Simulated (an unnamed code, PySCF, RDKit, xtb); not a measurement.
# Solving LiBTe, step by step, part 2 of 3

Only the formula LiBTe is given. Aim: find the structure of lowest free energy at 400 K, then its properties.

xtb, the unnamed code and PySCF; isolated molecules. The steps go on from the part before.

### Step 8. c997at is a saddle point: moving off it

The lowest mode of c997at is imaginary, 62i cm⁻¹. The structure is pushed 0.25 Å along it and relaxed again.

File mol.xyz:

```xyz
3
BLiTe
B     -0.217963    -0.119997    -0.045437
Li     0.167564     0.111796    -2.091363
Te     0.002361     0.014992     2.144015
```

File calc.py:

```python
from pyscf import gto, dft
from pyscf.geomopt.geometric_solver import kernel as optimise

mol = gto.Mole()
mol.atom = 'mol.xyz'
mol.spin = 2
mol.charge = 0
mol.max_memory = 1860
mol.ecp = {'Te': 'def2-svp'}
mol.basis = 'def2-svp'
mol.verbose = 3
mol.build()

myscf = dft.UKS(mol, xc='b3lyp')
myscf = myscf.density_fit(auxbasis='def2-universal-jkfit')
myscf.conv_tol = 1e-10
myscf.max_cycle = 100
myscf.disp = 'd3bj'
myscf.grids.level = 4
converged, mol_eq = optimise(myscf, maxsteps=100, convergence_set='GAU_TIGHT')
print('converged:', converged)
print(mol_eq.tostring())

myscf.reset(mol_eq)
mol = mol_eq
myscf.kernel()
if not myscf.converged:
    myscf = myscf.newton().run(myscf.mo_coeff, myscf.mo_occ)
etot = myscf.e_tot
print('E = %.10f Eh' % etot)
```

Launch:

```bash
$ OMP_NUM_THREADS=1 python calc.py
```

The program printed:

```text
#|     Arguments passed to driver run_optimizer():      |#
convergence_set           GAU_TIGHT
maxiter                   100
----------------------------------------------------------
Custom engine selected.
Bonds will be generated from interatomic distances less than 1.20 times sum of covalent radii
9 internal coordinates being used (instead of 9 Cartesians)
Internal coordinate system (atoms numbered from 1):
Distance 1-2
Distance 1-3
Angle 2-1-3
Translation-X 1-3
Translation-Y 1-3
Translation-Z 1-3
Rotation-A 1-3
Rotation-B 1-3
Rotation-C 1-3
> ===== Optimization Info: ====
> Job type: Energy minimization
> Maximum number of optimization cycles: 100
> Initial / maximum trust radius (Angstrom): 0.100 / 0.300
> Convergence Criteria:
> Will converge when all 5 criteria are reached:
>  |Delta-E| < 1.00e-06
>  RMS-Grad  < 1.00e-05
>  Max-Grad  < 1.50e-05
>  RMS-Disp  < 4.00e-05
>  Max-Disp  < 6.00e-05
> === End Optimization Info ===

Geometry optimization cycle 1
Cartesian coordinates (Angstrom)
 Atom        New coordinates             dX        dY        dZ
   B  -0.217963  -0.119997  -0.045437    0.000000  0.000000  0.000000
  Li   0.167564   0.111796  -2.091363    0.000000  0.000000  0.000000
  Te   0.002361   0.014992   2.144015    0.000000  0.000000  0.000000

WARN: Mole.unit (angstrom) is changed to Bohr

WARN: HOMO -0.526259667006927 >= LUMO -0.722936141550191

WARN: HOMO -0.152323994271273 >= LUMO -0.208923787093291

WARN: HOMO -0.0145254991899533 >= LUMO -0.0413957931407687

WARN: HOMO -0.129857520431946 >= LUMO -0.234029060133061

WARN: HOMO -0.133621297849345 >= LUMO -0.182939993223799

WARN: HOMO -0.124454139756065 >= LUMO -0.126504878124953

WARN: HOMO -0.13162155110131 >= LUMO -0.152614199790701

WARN: HOMO -0.122123027373632 >= LUMO -0.142893506400689

WARN: HOMO -0.121995195429558 >= LUMO -0.143880015736817

WARN: HOMO -0.121794473186867 >= LUMO -0.143386600022545

WARN: HOMO -0.121868980928635 >= LUMO -0.143380872519931

WARN: HOMO -0.122001719184932 >= LUMO -0.143432953051552

WARN: HOMO -0.122046728321262 >= LUMO -0.143348563092368

WARN: HOMO -0.122098303418032 >= LUMO -0.143359241335713

WARN: HOMO -0.122092701958477 >= LUMO -0.14333853984246

WARN: HOMO -0.122090184542913 >= LUMO -0.143326157703457

WARN: HOMO -0.122088356855372 >= LUMO -0.143323288439492

WARN: HOMO -0.122088878028642 >= LUMO -0.143323000611891

WARN: HOMO -0.122087971953224 >= LUMO -0.143322699178545

converged SCF energy = -300.347677741092  <S^2> = 2.0045745  2S+1 = 3.0030481
--------------- DFUKS_Scanner gradients ---------------
         x                y                z
0 B    -0.0007494214    -0.0004531122    -0.0009266933
1 Li     0.0004658741     0.0002794489    -0.0032669566
2 Te     0.0002811760     0.0001744371     0.0041964945
----------------------------------------------
cycle 1: E = -300.347677741  dE = -300.348  norm(grad) = 0.00550581
Step    0 : Gradient = 3.179e-03/4.210e-03 (rms/max) Energy = -300.3476777411
Hessian Eigenvalues: 5.00000e-02 5.00000e-02 5.00000e-02 ... 7.30759e-02 9.37945e-02 2.50000e-01

Geometry optimization cycle 2
Cartesian coordinates (Angstrom)
 Atom        New coordinates             dX        dY        dZ
   B  -0.217288  -0.119617  -0.045517    0.000675  0.000380 -0.000080
  Li   0.166299   0.111047  -2.067404   -0.001265 -0.000749  0.023959
  Te   0.003026   0.015336   2.120045    0.000665  0.000344 -0.023970

WARN: HOMO -0.11934860965915 >= LUMO -0.141376130306381

WARN: HOMO -0.121878713692685 >= LUMO -0.146158427937992

WARN: HOMO -0.12175399149819 >= LUMO -0.144703073776595

WARN: HOMO -0.121519751103014 >= LUMO -0.144644206078007

WARN: HOMO -0.121595800354322 >= LUMO -0.144609630863164

WARN: HOMO -0.121561032556873 >= LUMO -0.14446503694543

WARN: HOMO -0.121618921430515 >= LUMO -0.144471379994092

WARN: HOMO -0.12162590566435 >= LUMO -0.14446758604321

WARN: HOMO -0.121628750439654 >= LUMO -0.144474590841517

WARN: HOMO -0.121631328430752 >= LUMO -0.144480038375981

WARN: HOMO -0.121631847727453 >= LUMO -0.14448015068156

WARN: HOMO -0.121631961857142 >= LUMO -0.144480662428592

WARN: HOMO -0.121632004103937 >= LUMO -0.144480666226777

[... 18 lines left out ...]
WARN: HOMO -0.121786128067984 >= LUMO -0.144491050066466
[... 5 lines left out ...]
WARN: HOMO -0.121815074634871 >= LUMO -0.144473986602188
[... 5 lines left out ...]
WARN: HOMO -0.121805092766328 >= LUMO -0.144465662601251
[... 5 lines left out ...]
converged SCF energy = -300.347860655857  <S^2> = 2.0043853  2S+1 = 3.0029221
[... 21 lines left out ...]
WARN: HOMO -0.121871495839101 >= LUMO -0.144455415773404
[... 5 lines left out ...]
WARN: HOMO -0.121868773088186 >= LUMO -0.144449868792997
[... 5 lines left out ...]
WARN: HOMO -0.12187134466016 >= LUMO -0.144447869382264
[... 21 lines left out ...]
WARN: HOMO -0.122350619323528 >= LUMO -0.144585691857623
[... 5 lines left out ...]
WARN: HOMO -0.122177797037582 >= LUMO -0.144367596612319
[... 5 lines left out ...]
WARN: HOMO -0.122254245694128 >= LUMO -0.144344528340398
[... 5 lines left out ...]
WARN: HOMO -0.122255133880127 >= LUMO -0.144339778272207
[... 21 lines left out ...]
WARN: HOMO -0.123559480599424 >= LUMO -0.144918170612377
[... 5 lines left out ...]
WARN: HOMO -0.122886710776393 >= LUMO -0.144110321254452
[... 5 lines left out ...]
WARN: HOMO -0.123095522167848 >= LUMO -0.144049995274402
[... 5 lines left out ...]
WARN: HOMO -0.123099471835886 >= LUMO -0.144039285949003
[... 5 lines left out ...]
WARN: HOMO -0.123098873914936 >= LUMO -0.144037214587788
[... 21 lines left out ...]
WARN: HOMO -0.121797273581758 >= LUMO -0.14346923163713
[... 5 lines left out ...]
WARN: HOMO -0.125257545810788 >= LUMO -0.142874177200428
[... 5 lines left out ...]
WARN: HOMO -0.12547441626854 >= LUMO -0.142538191915162
[... 5 lines left out ...]
WARN: HOMO -0.125486214571977 >= LUMO -0.142540563489979
[... 5 lines left out ...]
WARN: HOMO -0.125485113172794 >= LUMO -0.142537823769379
[... 5 lines left out ...]
WARN: HOMO -0.125485072903069 >= LUMO -0.142537553939756
[... 5 lines left out ...]
converged SCF energy = -300.347954423953  <S^2> = 2.0041935  2S+1 = 3.0027944
[... 21 lines left out ...]
WARN: HOMO -0.127373037135008 >= LUMO -0.136594680839108
[... 5 lines left out ...]
WARN: HOMO -0.128150884435552 >= LUMO -0.13433704411092
[... 5 lines left out ...]
WARN: HOMO -0.127657788493481 >= LUMO -0.133520543563576
[... 5 lines left out ...]
WARN: HOMO -0.127672071189031 >= LUMO -0.133512250823379
[... 5 lines left out ...]
WARN: HOMO -0.127673518994808 >= LUMO -0.133512393889328
[... 23 lines left out ...]
WARN: HOMO -0.116339699663423 >= LUMO -0.124724440745385
[... 5 lines left out ...]
WARN: HOMO -0.124057538972412 >= LUMO -0.130699527017669
[... 5 lines left out ...]
WARN: HOMO -0.123764813113351 >= LUMO -0.13026500959752
[... 5 lines left out ...]
WARN: HOMO -0.123737571036024 >= LUMO -0.130269444373998
[... 5 lines left out ...]
WARN: HOMO -0.123736190972421 >= LUMO -0.130267042700982
[... 21 lines left out ...]
WARN: HOMO -0.126467324563987 >= LUMO -0.127143426459782
[... 5 lines left out ...]
WARN: HOMO -0.122119813195832 >= LUMO -0.12229191017237
[... 5 lines left out ...]
WARN: HOMO -0.122064561294981 >= LUMO -0.121928732794764
[... 5 lines left out ...]
WARN: HOMO -0.122076598003338 >= LUMO -0.121945847946471
[... 5 lines left out ...]
WARN: HOMO -0.122079005500488 >= LUMO -0.121949104935072
[... 35 lines left out ...]
converged SCF energy = -300.362546017031  <S^2> = 2.0104927  2S+1 = 3.006987
[... 50 lines left out ...]
converged SCF energy = -300.375998203294  <S^2> = 2.0106927  2S+1 = 3.00712
[... 50 lines left out ...]
converged SCF energy = -300.376248457772  <S^2> = 2.0107197  2S+1 = 3.007138
[... 50 lines left out ...]
converged SCF energy = -300.376248529106  <S^2> = 2.0107204  2S+1 = 3.0071385
[... 10 lines left out ...]
Geometry optimization cycle 22
Cartesian coordinates (Angstrom)
 Atom        New coordinates             dX        dY        dZ
   B  -1.031723  -0.622028   0.027810   -0.000396 -0.000164 -0.000180
  Li   0.567554   0.351870  -1.288462   -0.000231 -0.000118  0.000050
  Te   0.437820   0.265973   1.225783   -0.000444 -0.000289  0.000011
converged SCF energy = -300.376248529184  <S^2> = 2.0107204  2S+1 = 3.0071385
--------------- DFUKS_Scanner gradients ---------------
         x                y                z
0 B    -0.0000060063    -0.0000060305    -0.0000090826
1 Li    -0.0000009122    -0.0000005290     0.0000100374
2 Te     0.0000177094     0.0000123034     0.0000002794
----------------------------------------------
cycle 22: E = -300.376248529  dE = -7.74207e-11  norm(grad) = 2.68677e-05
Step   21 : Displace = 1.511e-05/1.641e-05 (rms/max) Trust = 1.645e-05 (-) Grad = 1.551e-05/2.157e-05 (rms/max) E (change) = -300.3762485292 (-7.742e-11) Quality = 0.008
Poor-quality step dominated by net translation/rotation detected; will project out net forces and torques past this point.
Hessian Eigenvalues: 3.12960e-04 2.83469e-02 5.00000e-02 ... 5.00138e-02 2.67929e-01 7.72107e-01

Geometry optimization cycle 23
Cartesian coordinates (Angstrom)
 Atom        New coordinates             dX        dY        dZ
   B  -1.031761  -0.622042   0.027797   -0.000038 -0.000013 -0.000013
  Li   0.567519   0.351851  -1.288490   -0.000035 -0.000018 -0.000028
  Te   0.437754   0.265931   1.225809   -0.000065 -0.000042  0.000026
converged SCF energy = -300.376248530266  <S^2> = 2.010721  2S+1 = 3.0071388
--------------- DFUKS_Scanner gradients ---------------
         x                y                z
0 B    -0.0000044254    -0.0000051826    -0.0000073731
1 Li    -0.0000001159     0.0000000148     0.0000055009
2 Te     0.0000153329     0.0000109104     0.0000031066
----------------------------------------------
cycle 23: E = -300.37624853  dE = -1.08264e-09  norm(grad) = 2.22456e-05
Step   22 : Displace = 2.519e-05/3.021e-05 (rms/max) Trust = 7.555e-06 (-) Grad = 1.251e-05/1.585e-05 (rms/max) E (change) = -300.3762485303 (-1.083e-09) Quality = 0.491
Hessian Eigenvalues: 1.86670e-03 2.94343e-02 4.18485e-02 ... 5.00028e-02 1.64711e-01 3.41654e-01

Geometry optimization cycle 24
Cartesian coordinates (Angstrom)
 Atom        New coordinates             dX        dY        dZ
   B  -1.031756  -0.622039   0.027797    0.000004  0.000003  0.000001
  Li   0.567519   0.351851  -1.288498   -0.000000 -0.000000 -0.000008
  Te   0.437751   0.265929   1.225817   -0.000003 -0.000002  0.000008
converged SCF energy = -300.376248531002  <S^2> = 2.0107204  2S+1 = 3.0071385
--------------- DFUKS_Scanner gradients ---------------
         x                y                z
0 B    -0.0000033099    -0.0000045010    -0.0000068848
1 Li    -0.0000006452    -0.0000002997     0.0000042611
2 Te     0.0000147471     0.0000105430     0.0000038576
----------------------------------------------
cycle 24: E = -300.376248531  dE = -7.35668e-10  norm(grad) = 2.0995e-05
Step   23 : Displace = 7.613e-06/8.802e-06 (rms/max) Trust = 7.555e-06 (=) Grad = 1.160e-05/1.500e-05 (rms/max) E (change) = -300.3762485310 (-7.357e-10) Quality = 2.719
Hessian Eigenvalues: 2.55143e-03 2.83267e-02 5.00000e-02 ... 7.25610e-02 1.93593e-01 6.27813e-01

Geometry optimization cycle 25
Cartesian coordinates (Angstrom)
 Atom        New coordinates             dX        dY        dZ
   B  -1.031751  -0.622036   0.027798    0.000006  0.000003  0.000001
  Li   0.567521   0.351852  -1.288509    0.000002  0.000001 -0.000010
  Te   0.437743   0.265925   1.225826   -0.000008 -0.000005  0.000009
converged SCF energy = -300.376248531446  <S^2> = 2.0107205  2S+1 = 3.0071385
--------------- DFUKS_Scanner gradients ---------------
         x                y                z
0 B    -0.0000018574    -0.0000036255    -0.0000057727
1 Li    -0.0000005683    -0.0000002451     0.0000026259
2 Te     0.0000132179     0.0000096124     0.0000043804
----------------------------------------------
cycle 25: E = -300.376248531  dE = -4.44629e-10  norm(grad) = 1.85336e-05
Step   24 : Displace = 1.025e-05/1.180e-05 (rms/max) Trust = 1.068e-05 (+) Grad = 1.008e-05/1.341e-05 (rms/max) E (change) = -300.3762485314 (-4.446e-10) Quality = 1.192
Hessian Eigenvalues: 2.49111e-03 3.05866e-02 5.00000e-02 ... 6.54158e-02 1.57981e-01 6.51883e-01

Geometry optimization cycle 26
Cartesian coordinates (Angstrom)
 Atom        New coordinates             dX        dY        dZ
   B  -1.031743  -0.622031   0.027792    0.000007  0.000005 -0.000006
  Li   0.567531   0.351858  -1.288518    0.000010  0.000005 -0.000009
  Te   0.437717   0.265910   1.225841   -0.000026 -0.000015  0.000014
converged SCF energy = -300.376248531993  <S^2> = 2.0107202  2S+1 = 3.0071383
--------------- DFUKS_Scanner gradients ---------------
         x                y                z
0 B     0.0000021780    -0.0000011896    -0.0000025594
1 Li    -0.0000006539    -0.0000002901     0.0000004895
2 Te     0.0000092680     0.0000072207     0.0000033044
----------------------------------------------
cycle 26: E = -300.376248532  dE = -5.46038e-10  norm(grad) = 1.27442e-05
Step   25 : Displace = 1.559e-05/1.652e-05 (rms/max) Trust = 1.511e-05 (+) Grad = 6.211e-06/8.568e-06 (rms/max) E (change) = -300.3762485320 (-5.460e-10) Quality = 0.796
Hessian Eigenvalues: 2.49111e-03 3.05866e-02 5.00000e-02 ... 6.54158e-02 1.57981e-01 6.51883e-01
Converged! =D

converged: True
B          -1.03174326       -0.62203097        0.02779242
Li          0.56753081        0.35185751       -1.28851814
Te          0.43771654        0.26591001        1.22584056

WARN: HOMO -0.566432632304926 >= LUMO -0.716404582628392

WARN: HOMO 0.00572585401627273 >= LUMO -0.0898642861520749

WARN: HOMO -0.204770691205487 >= LUMO -0.327517015238235

WARN: HOMO -0.175937857084017 >= LUMO -0.227472649074056

WARN: HOMO -0.170918004648351 >= LUMO -0.177058335446682

converged SCF energy = -300.376248532084  <S^2> = 2.0107206  2S+1 = 3.0071385
E = -300.3762485321 Eh
```

The energy changes by -17.89 kcal/mol.

### Step 9. Thermal terms of the finalists

At 400 K and 1 atm, ideal gas, rigid rotor and harmonic oscillator:

```tsv
label	SMILES	spin	point group	lowest mode (cm⁻¹)	zero-point (kcal/mol)	G − E (kcal/mol)
c997a	[Li][B]=[Te]	singlet	C∞v	158	2.4	-20.2
c997at	[Li]1[B][Te]1 ‡	triplet	Cs	318	2.0	-22.8
```

‡ marks the bonded skeleton alone, with all bonds drawn single: no Lewis structure was assigned that passes a check against the bond lengths.

### Step 10. Energies at the top level

Each finalist gets a single point at CCSD(T)/def2-TZVPP.

c997a, CCSD(T)/def2-TZVPP:

File input.yaml:

```yaml
crystal:
  periodic: [false, false, false]
  atoms:
    - {symbol: B, position_ang: [0.000000, 0.000000, -0.040908]}
    - {symbol: Li, position_ang: [0.000000, 0.000000, 2.070385]}
    - {symbol: Te, position_ang: [0.000000, 0.000000, -2.029477]}
basis:
  gaussian: {orbitals: def2-TZVPP}
total_charge: 0
correlation: {method: ccsd_t, frozen_orbitals: {Te: 4, Li: 0, B: 1}}
```

Launch:

```bash
$ dft run input.yaml --threads 1 --pin off --max-ram 2610MiB --events-out events.jsonl --progress --plain --runs-dir runs
```

The program printed, cut to the lines that bear on the results:

```text
Warning: RAYON_NUM_THREADS=1 ignored (pool sized by the plan → 1); use --threads N
Functional definition: HF
  name "HF"
[...]
824 factors; integrals over basis functions are off by at most 1.2e-3 eV
[...]
mean field -8139.56484029 eV, -299.1234906853 hartree, gradient 6.1e-6 eV, S^2 0.000000; 0 other end points of the search recorded, 0 dependent functions left out
5 core orbitals not correlated: weight in the atoms' cores, before any rotation towards them, 1.000 or more for the frozen orbitals, at most 0.000 for the correlated occupied ones
reference -8139.56484029 eV, -299.1234906853 hartree; 11, 11 occupied and 84, 84 virtual orbitals, 824 factors
second order -16.05231266 eV of doubles, -0.00000000 eV of singles
cycle   1  -15.05821703 eV  change    9.9e-1 eV  update   1.3e-1
[...]
cycle  10  -15.63290385 eV  change   -2.7e-5 eV  update   1.7e-5
perturbative correction -0.58705719 eV, -0.0215739539 hartree
Total energy: -8155.78480133 eV, -299.7195632593 hartree
```

Run time: 5.1 s. Hardware: 1 thread of Arm Neoverse V1, shared host.

### Step 11. c997at at CCSD(T)/def2-TZVPP

File input.yaml:

```yaml
crystal:
  periodic: [false, false, false]
  atoms:
    - symbol: B
      position_ang: [-1.031743, -0.622031, 0.027792]
    - symbol: Li
      position_ang: [0.567531, 0.351858, -1.288518]
    - symbol: Te
      position_ang: [0.437717, 0.265910, 1.225841]
basis:
  gaussian: {orbitals: def2-TZVPP}
magnetization: {spin_polarized: true, initial_magnetization: 2}
correlation: {method: ccsd_t, frozen_orbitals: {Te: 4, Li: 0, B: 1}}
scf: {omitted_lower_state_checks: [cluster_reference]}
```

Launch:

```bash
$ dft run input.yaml --threads 1 --pin off --max-ram 2610MiB --events-out events.jsonl --progress --plain --runs-dir runs
```

The program printed, cut to the lines that bear on the results:

```text
Warning: RAYON_NUM_THREADS=1 ignored (pool sized by the plan → 1); use --threads N
[... 2 set-up lines as earlier in the session ...]
[...]
824 factors; integrals over basis functions are off by at most 8.5e-4 eV
[...]
mean field -8138.60602115 eV, -299.0882547319 hartree, gradient 3.4e-6 eV, S^2 2.050486; 6 other end points of the search recorded, 0 dependent functions left out
5 core orbitals not correlated: weight in the atoms' cores, before any rotation towards them, 1.000 or more for the frozen orbitals, at most 0.000 for the correlated occupied ones
reference -8138.60602115 eV, -299.0882547319 hartree; 12, 10 occupied and 83, 85 virtual orbitals, 824 factors
second order -15.10776036 eV of doubles, -0.00000000 eV of singles
cycle   1  -14.31811556 eV  change    7.9e-1 eV  update   1.0e-1
[...]
cycle  13  -14.81952304 eV  change    1.5e-5 eV  update   2.1e-5
perturbative correction -0.48271530 eV, -0.0177394600 hartree
Total energy: -8153.90825949 eV, -299.6506016188 hartree
Checks for a lower state left out: cluster_reference
```

It took 21 s on 1 thread of Arm Neoverse V1, shared host; peak memory 0.62 GiB.

### Step 12. Putting it together

Energies in kcal/mol from c997a; G adds the thermal terms to the CCSD(T)/def2-TZVPP energy. The columns left of the relaxed level are at the tight-binding geometries.

```tsv
label	SMILES	spin	r2SCAN-D4/def2-SVP	B3LYP-D3(BJ)/def2-SVP	HF/def2-TZVPP	MP2/def2-TZVPP	CCSD(T)/def2-TZVPP	G	share at equilibrium	T1
c997a	[Li][B]=[Te]	singlet	0.0	0.0	0.0	0.0	0.0	0.0	100.0 %	0.020
c997at	[Li]1[B][Te]1 ‡	triplet	60.0	40.4	22.1	43.9	43.3	40.8	< 0.1 %	0.023
```

‡ marks the bonded skeleton alone, with all bonds drawn single: no Lewis structure was assigned that passes a check against the bond lengths.

Lowest found: c997a, `[Li][B]=[Te]`, a singlet of point group C∞v. Bond lengths: B1–Li2 2.111 Å, B1–Te3 1.989 Å. Angles: Li2–B1–Te3 180.0°.

```xyz
3

B     0.0000    0.0000   -0.0409
Li    0.0000    0.0000    2.0704
Te    0.0000    0.0000   -2.0295
```

### Step 13. Density, orbitals and dipole (PBE0/def2-TZVPD)

File input.yaml:

```yaml
crystal:
  periodic: [false, false, false]
  atoms:
    - {symbol: B, position_ang: [0.000000, 0.000000, -0.040908]}
    - {symbol: Li, position_ang: [0.000000, 0.000000, 2.070385]}
    - {symbol: Te, position_ang: [0.000000, 0.000000, -2.029477]}
basis:
  gaussian:
    orbitals: def2-TZVPD
hamiltonian:
  xc: pbe0
output: {forces: true, orbitals: {seedname: orbitals}}
magnetization:
  spin_polarized: false
  initial_magnetization: 0
```

Launch:

```bash
$ dft run input.yaml --threads 1 --pin off --max-ram 2610MiB --events-out events.jsonl --progress --plain --runs-dir runs
```

The program printed, cut to the lines that bear on the results:

```text
Warning: RAYON_NUM_THREADS=1 ignored (pool sized by the plan → 1); use --threads N
Functional definition: PBE0
  name "PBE0"
[...]
807 factors; their error is unknown
[...]
mean field -8172.46878523 eV, -300.3326883591 hartree, gradient 5.1e-5 eV, S^2 0.000000; 0 other end points of the search recorded, 0 dependent functions left out
[...]
reference -8172.46882977 eV, -300.3326899959 hartree; 16, 16 occupied and 97, 97 virtual orbitals, 807 factors
Total energy: -8172.46882977 eV, -300.3326899959 hartree
Atom 0 at     0.000000     0.000000    -0.040908 Å, force     0.000000     0.000000    -0.422135 eV/Å
Atom 1 at     0.000000     0.000000     2.070385 Å, force    -0.000000    -0.000000     0.059751 eV/Å
Atom 2 at     0.000000     0.000000    -2.029477 Å, force     0.000000    -0.000000     0.362384 eV/Å
Dipole moment:    -0.000000    -0.000000     1.725306 e Å
```

Run time: 2.8 s. Hardware: 1 thread of Arm Neoverse V1, shared host.

(Continued in part 3 of 3.)
